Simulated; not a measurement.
## CH₅FN₂Te, SMILES NC(N)(F)[TeH]: energies of removing a hydrogen, step by step

Computed with the DFT code, driven from Python.

Interactive session:
```pycon
>>> import dft as az
>>> params = {
...     "basis_set": "def2-SVPD",
...     "xc": "cam_b3lyp",
... }
>>> def energy(molecule, charge=0, unpaired=0):
...     calc = (
...         molecule.calculation()
...         .basis(gaussian=params["basis_set"])
...         .functional(params["xc"])
...     )
...     if charge:
...         calc = calc.charge(charge)
...     if unpaired:
...         calc = calc.spin("collinear", total=unpaired)
...     return calc.run(threads=1).report["free_energy_ev"]
...
>>> def without(molecule, index):
...     rest = az.Crystal.molecule()
...     for i, site in enumerate(molecule.cartesian_sites):
...         if i != index:
...             rest = rest.atom(site.symbol, site.position_ang)
...     return rest
...
>>> geometry = (
...     az.Crystal.molecule()
...     .atom("N", [-0.707, 0.7587, 0.3635])
...     .atom("C", [0.101, -0.2582, -0.1746])
...     .atom("N", [0.2852, -1.2851, 0.8244])
...     .atom("F", [-0.4043, -0.8131, -1.2984])
...     .atom("Te", [2.0085, 0.567, -0.755])
...     .atom("H", [-0.8904, 1.5304, -0.4043])
...     .atom("H", [-1.6724, 0.3982, 0.548])
...     .atom("H", [-0.567, -1.6985, 1.0708])
...     .atom("H", [0.6848, -0.813, 1.7487])
...     .atom("H", [1.2446, 1.5625, -1.9203])
... )
>>> whole = energy(geometry, 0)
>>> hydrogen = energy(az.Crystal.molecule().atom("H", (0, 0, 0)), 0, 1)
>>> print(f"E(molecule) = {whole:.5f} eV, E(H) = {hydrogen:.5f} eV")
E(molecule) = -14100.33864 eV, E(H) = -13.54842 eV
>>> for index in [8, 9]:
...     radical = energy(without(geometry, index), 0, 1)
...     print(f"H{index}: homolysis {(radical + hydrogen - whole):.3f} eV")
...     anion = energy(without(geometry, index), -1)
...     print(f"H{index}: loss of a proton {(anion - whole):.3f} eV")
...
H8: homolysis 4.612 eV
H8: loss of a proton 16.577 eV
H9: homolysis 3.017 eV
H9: loss of a proton 14.493 eV
```

Notes:
- Total energies depend on the basis set; only differences at equal settings carry meaning.
- The geometry is a force-field or estimated start, not a minimum of this method, and the basis set is short of its limit. All parts are taken at fixed geometry, without zero-point energy.
- def2 sets replace the cores of elements past krypton by effective core potentials.
- The spin-orbit lowering of heavy atoms is left out.
- Wall time of the script: 94 s on 1 thread of Arm Neoverse V2, on a shared host, peak memory 0.92 GiB.
